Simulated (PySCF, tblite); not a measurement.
# C₅H₁₀N₂: deprotonation, part 4 of 4

tblite 0.8.0 and PySCF 2.14.0. Atoms count from 0.

## Step 29: Single point (C5H9N2−, [CH-]=CC(C)=NNC): B3LYP-D3(BJ)/ma-def2-SVP

Geometry: GFN2-xTB.

Job settings and geometry (Å):

```
{"job": {"kind": "sp", "xc": "B3LYP", "basis": "ma-def2-SVP", "d3": "d3bj", "grid": 2}, "charge": -1, "multiplicity": 1}
C     -2.006307     1.872531    -0.228641
C     -0.845481     1.195609     0.029422
C     -0.575421    -0.211019     0.125493
C     -1.716167    -1.185818    -0.071392
N      0.549595    -0.824238     0.345636
N      1.714778    -0.092569     0.627869
C      2.857715    -0.662961    -0.047253
H     -2.870925     1.142316    -0.332623
H      0.042272     1.836798     0.167056
H     -1.343376    -2.204832     0.027073
H     -2.161559    -1.059570    -1.058760
H     -2.492878    -1.013204     0.674443
H      1.615010     0.900768     0.397166
H      3.765849    -0.175978     0.318743
H      2.827525    -0.568543    -1.146633
H      2.894847    -1.724754     0.198888
```

Log:

```text
coarse grid: 13136 points
cycle   1  E = -304.9884271163  dE =  6.507e-01  |g| = 5.816e-01  |ddm| = 5.603e+00
cycle   2  E = -303.5676331448  dE =  1.421e+00  |g| = 1.454e+00  |ddm| = 1.181e+02
cycle   3  E = -304.9919535234  dE = -1.424e+00  |g| = 5.751e-01  |ddm| = 1.173e+02
cycle   4  E = -305.0902262575  dE = -9.827e-02  |g| = 2.003e-01  |ddm| = 1.452e+00
cycle   5  E = -305.1026462982  dE = -1.242e-02  |g| = 1.412e-01  |ddm| = 1.479e+00
cycle   6  E = -305.1078540292  dE = -5.208e-03  |g| = 5.927e-02  |ddm| = 6.700e-01
cycle   7  E = -305.1087608962  dE = -9.069e-04  |g| = 1.974e-02  |ddm| = 5.919e-01
cycle   8  E = -305.1088644556  dE = -1.036e-04  |g| = 4.685e-03  |ddm| = 9.760e-02
cycle   9  E = -305.1088708401  dE = -6.384e-06  |g| = 1.635e-03  |ddm| = 5.302e-02
final grid: 126376 points
cycle  10  E = -305.1603671051  dE = -4.587e-05  |g| = 5.613e-03  |ddm| = 2.019e-01
cycle  11  E = -305.1603570365  dE =  1.007e-05  |g| = 8.553e-03  |ddm| = 5.804e-02
cycle  12  E = -305.1603745187  dE = -1.748e-05  |g| = 2.120e-03  |ddm| = 2.039e-02
cycle  13  E = -305.1603756730  dE = -1.154e-06  |g| = 3.105e-04  |ddm| = 1.221e-02
cycle  14  E = -305.1603756942  dE = -2.126e-08  |g| = 1.541e-04  |ddm| = 4.010e-03
cycle  15  E = -305.1603756997  dE = -5.428e-09  |g| = 3.257e-05  |ddm| = 5.468e-04
converged SCF energy = -305.1603756997
```

Run time: 21 s. Hardware: 1 thread of AMD EPYC, shared host; peak memory 0.65 GiB.

## Step 30: Single point (C5H9N2−, [CH-]=CC(C)=NNC): B3LYP-D3(BJ)/ma-def2-SVP in toluene

Geometry: GFN2-xTB.

Settings changed since step 29:

```diff
@@ -1,2 +1,2 @@
-{"job": {"kind": "sp", "xc": "B3LYP", "basis": "ma-def2-SVP", "d3": "d3bj", "grid": 2}, "charge": -1, "multiplicity": 1}
+{"job": {"kind": "sp", "xc": "B3LYP", "basis": "ma-def2-SVP", "d3": "d3bj", "grid": 2, "solvent": "toluene"}, "charge": -1, "multiplicity": 1}
 C     -2.006307     1.872531    -0.228641
```

Log:

```text
final grid: 126376 points
cycle   1  E = -305.2134578224  dE = -9.832e-04  |g| = 4.219e-02  |ddm| = 2.831e+00
cycle   2  E = -305.2120845223  dE =  1.373e-03  |g| = 7.939e-02  |ddm| = 3.119e-01
cycle   3  E = -305.2140062681  dE = -1.922e-03  |g| = 1.139e-02  |ddm| = 2.781e-01
cycle   4  E = -305.2140380732  dE = -3.181e-05  |g| = 2.212e-03  |ddm| = 2.433e-02
cycle   5  E = -305.2140388751  dE = -8.020e-07  |g| = 1.219e-03  |ddm| = 5.657e-03
cycle   6  E = -305.2140392365  dE = -3.614e-07  |g| = 2.253e-04  |ddm| = 3.855e-03
cycle   7  E = -305.2140392479  dE = -1.133e-08  |g| = 1.137e-04  |ddm| = 1.037e-03
cycle   8  E = -305.2140392511  dE = -3.204e-09  |g| = 2.730e-05  |ddm| = 2.667e-04
converged SCF energy = -305.2140392511
```

Wall time 22 s (1 thread of AMD EPYC, shared host); peak memory 0.75 GiB.

## Step 31: Single point (C₅H₉N₂−, [CH-]=CC(C)=NNC): B3LYP-D3(BJ)/ma-def2-SVP in tetrahydrofuran

Geometry: GFN2-xTB.

Settings changed since step 30:

```diff
@@ -1,2 +1,2 @@
-{"job": {"kind": "sp", "xc": "B3LYP", "basis": "ma-def2-SVP", "d3": "d3bj", "grid": 2, "solvent": "toluene"}, "charge": -1, "multiplicity": 1}
+{"job": {"kind": "sp", "xc": "B3LYP", "basis": "ma-def2-SVP", "d3": "d3bj", "grid": 2, "solvent": "tetrahydrofuran"}, "charge": -1, "multiplicity": 1}
 C     -2.006307     1.872531    -0.228641
```

Log:

```text
final grid: 126376 points
cycle   1  E = -305.2431572037  dE = -3.026e-03  |g| = 6.204e-02  |ddm| = 3.653e+00
cycle   2  E = -305.2407106049  dE =  2.447e-03  |g| = 1.093e-01  |ddm| = 3.821e-01
cycle   3  E = -305.2443437548  dE = -3.633e-03  |g| = 1.513e-02  |ddm| = 2.521e-01
cycle   4  E = -305.2444000496  dE = -5.629e-05  |g| = 3.119e-03  |ddm| = 3.080e-02
cycle   5  E = -305.2444016371  dE = -1.588e-06  |g| = 2.190e-03  |ddm| = 1.373e-02
cycle   6  E = -305.2444027805  dE = -1.143e-06  |g| = 4.842e-04  |ddm| = 6.582e-03
cycle   7  E = -305.2444028469  dE = -6.643e-08  |g| = 1.959e-04  |ddm| = 2.545e-03
cycle   8  E = -305.2444028563  dE = -9.390e-09  |g| = 5.010e-05  |ddm| = 5.194e-04
converged SCF energy = -305.2444028563
```

It took 21 s on 1 thread of AMD EPYC, shared host; peak memory 0.75 GiB.

## Step 32: Deprotonation: B3LYP-D3(BJ)/ma-def2-SVP

This step combines the energies above: geometries from GFN2-xTB, zero-point and thermal terms from GFN2-xTB.

Job settings and geometry (Å):

```
{"job": {"kind": "ac", "level": {"xc": "B3LYP", "basis": "ma-def2-SVP", "d3": "d3bj", "solvents": ["toluene", "tetrahydrofuran"]}}, "charge": 0, "multiplicity": 1}
C     -2.125989     1.751946    -0.057789
C     -0.902295     1.233599     0.018196
C     -0.590327    -0.185614     0.032712
C     -1.718475    -1.172075    -0.070965
N      0.579605    -0.705074     0.123469
N      1.706118    -0.021611     0.305090
C      2.928803    -0.726829     0.019989
H     -2.284670     2.817412    -0.069130
H     -3.009510     1.140377    -0.107185
H     -0.061530     1.916296     0.073297
H     -1.314149    -2.179271    -0.046716
H     -2.266498    -1.029563    -1.000979
H     -2.411527    -1.046086     0.759519
H      1.729420     0.980829     0.128763
H      3.727280    -0.328802     0.646476
H      3.229402    -0.645025    -1.031712
H      2.770346    -1.776448     0.257145
```

Output (the driver's rows laid out field by field):

```text
deprotonation site by site, B3LYP-D3(BJ)/ma-def2-SVP // GFN2-xTB

row 1
  formula                 C5H9N2
  charge                  -1
  multiplicity            1
  smiles                  C=C/C(C)=N\[N-]C
  kept                    yes
  pieces                  1
  point_group             Cs
  atom                    5
  element                 N
  electronic              1535.58
  enthalpy                1503.04
  free_energy             1471.29
  solution                toluene 1356.0, tetrahydrofuran 1295.09
  share_gas               1.0
  share_solution          toluene 1.0, tetrahydrofuran 1.0

row 2
  formula                 C5H9N2
  charge                  -1
  multiplicity            1
  smiles                  C=CC(=C)[N-]NC
  kept                    yes
  pieces                  1
  point_group             C1
  atom                    3
  element                 C
  electronic              1648.7
  enthalpy                1613.99
  free_energy             1582.9
  solution                toluene 1454.56, tetrahydrofuran 1382.7
  share_gas               2.798e-20
  share_solution          toluene 5.408e-18, tetrahydrofuran 4.481e-16

row 3
  formula                 C5H9N2
  charge                  -1
  multiplicity            1
  smiles                  C=C/C(C)=N\N[CH2-]
  kept                    yes
  pieces                  1
  point_group             C1
  atom                    6
  element                 C
  electronic              1665.2
  enthalpy                1629.92
  free_energy             1599.03
  solution                toluene 1487.3, tetrahydrofuran 1427.72
  share_gas               4.178e-23
  share_solution          toluene 9.937e-24, tetrahydrofuran 5.811e-24

row 4
  formula                 C5H9N2
  charge                  -1
  multiplicity            1
  smiles                  C=C=C(C)[N-]NC
  kept                    yes
  pieces                  1
  point_group             C1
  atom                    1
  element                 C
  electronic              1667.35
  enthalpy                1634.4
  free_energy             1600.03
  solution                toluene 1477.03, tetrahydrofuran 1410.96
  share_gas               2.791e-23
  share_solution          toluene 6.258e-22, tetrahydrofuran 5.017e-21

row 5
  formula                 C5H9N2
  charge                  -1
  multiplicity            1
  smiles                  [CH-]=CC(C)=NNC
  kept                    yes
  pieces                  1
  point_group             C1
  atom                    0
  element                 C
  electronic              1687.13
  enthalpy                1652.72
  free_energy             1620.19
  solution                toluene 1489.04, tetrahydrofuran 1417.66
  share_gas               8.201e-27
  share_solution          toluene 4.925e-24, tetrahydrofuran 3.363e-22
```

It took 7 min on 1 thread of AMD EPYC, shared host; peak memory 0.75 GiB.

Energy needed to remove a proton (kJ/mol, gas phase, 298 K for the thermal columns):

```tsv
site	product	electronic	enthalpy	free energy
N5	C=C/C(C)=N\[N-]C	1535.6	1503.0	1471.3
C3	C=CC(=C)[N-]NC	1648.7	1614.0	1582.9
C6	C=C/C(C)=N\N[CH2-]	1665.2	1629.9	1599.0
C1	C=C=C(C)[N-]NC	1667.3	1634.4	1600.0
C0	[CH-]=CC(C)=NNC	1687.1	1652.7	1620.2
```

Free energies in a continuum (kJ/mol, same sign; the bare proton is left unsolvated, so these are no solution acidities or basicities): tetrahydrofuran: N5 1295.1, C3 1382.7, C6 1427.7, C1 1411.0, C0 1417.7; toluene: N5 1356.0, C3 1454.6, C6 1487.3, C1 1477.0, C0 1489.0.

## Step 33: What came out

The summary covers parts 1 to 4.

```
                                          quantity                  value
         strongest single infrared mode (GFN2-xTB)  1231 cm⁻¹, 176 km/mol
                      zero-point energy (GFN2-xTB)          89.4 kcal/mol
ΔH of deprotonation, N5 (B3LYP-D3(BJ)/ma-def2-SVP)          1503.0 kJ/mol
ΔH of deprotonation, C3 (B3LYP-D3(BJ)/ma-def2-SVP)          1614.0 kJ/mol
ΔH of deprotonation, C6 (B3LYP-D3(BJ)/ma-def2-SVP)          1629.9 kJ/mol
ΔH of deprotonation, C1 (B3LYP-D3(BJ)/ma-def2-SVP)          1634.4 kJ/mol
ΔH of deprotonation, C0 (B3LYP-D3(BJ)/ma-def2-SVP)          1652.7 kJ/mol
```

No mode is imaginary among the 45: a minimum at this level. The strongest single mode, at 1231 cm⁻¹, is carried by H13, N4, N5, C2. Unscaled tight-binding wavenumbers are off by several per cent, some by more. Its intensities can rank the bands wrongly. At B3LYP-D3(BJ)/ma-def2-SVP the ΔH of deprotonation runs from 1503.0 kJ/mol (N5) to 1652.7 kJ/mol (C0).
